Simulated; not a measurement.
# One shape, several levels: SeO2 (selenium dioxide)

Aim: a comparison of 6 runs (BHLYP/STO-3G, PBE/STO-3G, UB3LYP/STO-3G, r2SCAN/STO-3G, revPBE/STO-3G, FCI/STO-3G) of SeO2 (selenium dioxide). 

The calculation is run with an electronic-structure code.

54 further runs of the same task are left out: 22 that didn't finish, 32 set aside as unsound or not needed.

## Step 1: The system as given

SeO2: 3 atoms, total charge 0, spin state singlet. SMILES: `O=[Se]=O`. The Se2–O1 distance was set to 3.998 Å, away from the relaxed value. At this shape a bond of the SMILES string is far longer than usual.

Bond lengths: Se2–O3 1.599 Å.

## Step 2: A single-point energy at BHLYP/STO-3G (run 1)

run.yaml

```yaml
crystal:
  periodic: [false, false, false]
  atoms:
    - {symbol: O, position_ang: [1.898808, -3.126835, 0.629001]}
    - {symbol: Se, position_ang: [-0.515880, -0.067700, -0.261270]}
    - {symbol: O, position_ang: [0.065880, 1.359070, 0.166440]}
basis:
  gaussian:
    orbitals: STO-3G
accuracy: high
hamiltonian:
  xc: {name: BHLYP}
magnetization:
  spin_polarized: false
  initial_magnetization: 0
```

On the command line:

```console
$ dft run run.yaml --threads 1 --pin off --max-ram 3480MiB --events-out events.jsonl --progress --plain --runs-dir runs
```

The log of the run:

```text
Warning: RAYON_NUM_THREADS=1 ignored (pool sized by the plan → 1); use --threads N
Functional definition: BHLYP
  name "BHLYP"
  parameter a = 0.5
  exchange = (1 - a)*b88_x + a*exact_x
  correlation = lyp_c
374 factors; integrals over basis functions are off by at most 2.1e-8 eV
mean field evaluation 1: about -68605.6537 eV, gradient 1.0e1 eV
mean field evaluation 2: about -68419.6767 eV, gradient 7.3e0 eV
mean field evaluation 4: about -68530.8830 eV, gradient 1.2e2 eV
mean field evaluation 8: about -68651.8532 eV, gradient 9.2e-2 eV
mean field evaluation 16: about -68651.8801 eV, gradient 2.4e-4 eV
mean field evaluation 32: about -68651.8785 eV, gradient 5.3e-2 eV
mean field -68651.88013150 eV, -2522.9100609169 hartree, gradient 2.9e-9 eV, S^2 0.000000; 4 other end points of the search recorded, 0 dependent functions left out
reference -68651.88014831 eV, -2522.9100615347 hartree; 25, 25 occupied and 3, 3 virtual orbitals, 374 factors
Total energy: -68651.88014831 eV, -2522.9100615347 hartree
```

Run time: 7.2 s. Hardware: 1 thread of Intel Xeon Platinum 8375C at 2.90GHz (Ice Lake), shared host; peak memory 0.11 GiB.

## Step 3: A single-point energy at PBE/STO-3G (run 2)

run.yaml, as its differences from that of step 2:

```diff
@@ -9,7 +9,4 @@
     orbitals: STO-3G
+hamiltonian:
+  xc: pbe
 accuracy: high
-hamiltonian:
-  xc: {name: BHLYP}
-magnetization:
-  spin_polarized: false
-  initial_magnetization: 0
```

On the command line:

```console
$ dft run run.yaml --threads 1 --pin off --max-ram 3480MiB --events-out events.jsonl --progress --plain --runs-dir runs
```

The log of the run, cut to the lines that bear on the results:

```text
Warning: RAYON_NUM_THREADS=1 ignored (pool sized by the plan → 1); use --threads N
Functional definition: PBE
  name "PBE"
[...]
374 factors; integrals over basis functions are off by at most 2.1e-8 eV
[...]
mean field -68636.09594953 eV, -2522.3300029285 hartree, gradient 1.5e-8 eV, S^2 0.000000; 7 other end points of the search recorded, 0 dependent functions left out
reference -68636.09595087 eV, -2522.3300029777 hartree; 25, 25 occupied and 3, 3 virtual orbitals, 374 factors
Total energy: -68636.09595087 eV, -2522.3300029777 hartree
```

Run time: 8.1 s. Hardware: 1 thread of Intel Xeon Platinum 8375C at 2.90GHz (Ice Lake), shared host; peak memory 0.11 GiB.

Run 3 isn't shown in full; the table further down has it.

## Step 4: The energy at r2SCAN/STO-3G (run 4)

job.yaml

```yaml
crystal:
  periodic: [false, false, false]
  atoms:
    - {symbol: O, position_ang: [1.898808, -3.126835, 0.629001]}
    - {symbol: Se, position_ang: [-0.515880, -0.067700, -0.261270]}
    - {symbol: O, position_ang: [0.065880, 1.359070, 0.166440]}
basis:
  gaussian:
    orbitals: STO-3G
accuracy: high
hamiltonian:
  xc: {name: r2SCAN}
```

On the command line:

```console
$ dft run job.yaml --threads 1 --pin off --max-ram 3480MiB --events-out events.jsonl --progress --plain --runs-dir runs
```

The log of the run, cut to the lines that bear on the results:

```text
Warning: RAYON_NUM_THREADS=1 ignored (pool sized by the plan → 1); use --threads N
Functional definition: r2SCAN
  name "r2SCAN"
[...]
374 factors; integrals over basis functions are off by at most 2.1e-8 eV
[...]
mean field -68651.89452100 eV, -2522.9105897212 hartree, gradient 6.5e-9 eV, S^2 0.000000; 5 other end points of the search recorded, 0 dependent functions left out
reference -68651.89452121 eV, -2522.9105897291 hartree; 25, 25 occupied and 3, 3 virtual orbitals, 374 factors
Total energy: -68651.89452121 eV, -2522.9105897291 hartree
```

Wall time 43 s (1 thread of Intel Xeon Platinum 8375C at 2.90GHz (Ice Lake), shared host); peak memory 0.15 GiB.

Run 5 isn't shown in full; the table further down has it.

## Step 5: The energy at FCI/STO-3G (run 6)

input.yaml

```yaml
crystal:
  periodic: [false, false, false]
  atoms:
    - {symbol: O, position_ang: [1.898808, -3.126835, 0.629001]}
    - {symbol: Se, position_ang: [-0.515880, -0.067700, -0.261270]}
    - {symbol: O, position_ang: [0.065880, 1.359070, 0.166440]}
basis:
  gaussian:
    orbitals: STO-3G
correlation:
  method: fci
  frozen_orbitals: {O: 1, Se: 9}
accuracy: high
```

On the command line:

```console
$ dft run input.yaml --threads 1 --pin off --max-ram 3480MiB --events-out events.jsonl --progress --plain --runs-dir runs
```

The log of the run, cut to the lines that bear on the results:

```text
Warning: RAYON_NUM_THREADS=1 ignored (pool sized by the plan → 1); use --threads N
Functional definition: HF
  name "HF"
[...]
374 factors; integrals over basis functions are off by at most 2.1e-8 eV
[...]
mean field -68597.87347443 eV, -2520.9253528766 hartree, gradient 1.1e-8 eV, S^2 0.000000; 17 other end points of the search recorded, 0 dependent functions left out; unrestricted orbitals would lower it
[...]
determinant -68597.87347443 eV, -2520.9253528766 hartree, with singles and doubles -68602.11482950 eV, -2521.0812198006 hartree
determinant -68597.86880424 eV, -2520.9251812502 hartree, with singles and doubles -68602.11979825 eV, -2521.0814023988 hartree
determinant -68597.86700456 eV, -2520.9251151135 hartree, with singles and doubles -68602.11883140 eV, -2521.0813668679 hartree
determinant -68597.87347443 eV, -2520.9253528766 hartree, with singles and doubles -68602.41168568 eV, -2521.0921290640 hartree
determinant -68597.86880424 eV, -2520.9251812502 hartree, with singles and doubles -68602.41222264 eV, -2521.0921487969 hartree
determinant -68597.86700456 eV, -2520.9251151135 hartree, with singles and doubles -68602.41265887 eV, -2521.0921648279 hartree
[...]
unrestricted determinant -68602.07448382 eV, -2521.0797371241 hartree, S^2 2.0054
11 core orbitals not correlated: weight in the atoms' cores, before any rotation towards them, 1.000 or more for the frozen orbitals, at most 0.000 for the correlated occupied ones
reference -68597.87347443 eV, -2520.9253528766 hartree; 14, 14 occupied and 3, 3 virtual orbitals, 374 factors
state -68606.04901998 eV, -2521.2257986341 hartree
11 core orbitals not correlated: weight in the atoms' cores, before any rotation towards them, 1.000 or more for the frozen orbitals, at most 0.000 for the correlated occupied ones
state -68606.04901690 eV, -2521.2257985207 hartree
Total energy: -68606.04901998 eV, -2521.2257986341 hartree
```

It took 9.3 s on 1 thread of Intel Xeon Platinum 8375C at 2.90GHz (Ice Lake), shared host; peak memory 0.12 GiB.

## Step 6: Overview of the runs

```csv
run,level,frozen core orbitals,energy (Eh),wall time
1,BHLYP/STO-3G,–,-2522.910062,7.2 s
2,PBE/STO-3G,–,-2522.330003,8.1 s
3,UB3LYP/STO-3G,–,-2523.003816,42 s
4,r2SCAN/STO-3G,–,-2522.910590,43 s
5,revPBE/STO-3G,–,-2522.660556,8.4 s
6,FCI/STO-3G,11,-2521.225799,9.3 s
```

## Step 7: Outcome

| quantity | value |
| --- | --- |
| run 6: total energy | -2521.22580 Eh |
| run 6: correlation energy (11 core orbitals frozen) | -300.4 mEh |

What this shows: Totals of different functionals can't be ranked against each other. In runs 1, 2, 3, 4, 5, 6 the basis is minimal, so the values are rough. In runs 1, 2, 4, 5 a closed-shell determinant meets a far-stretched bond, which it describes badly. Spin contamination of the reference: run 3 ⟨S²⟩ = 2.00. Where it is this large, the reference is a mixture of spin states, and values that rest on it are in doubt. All runs together took 2 min, the longest 43 s.
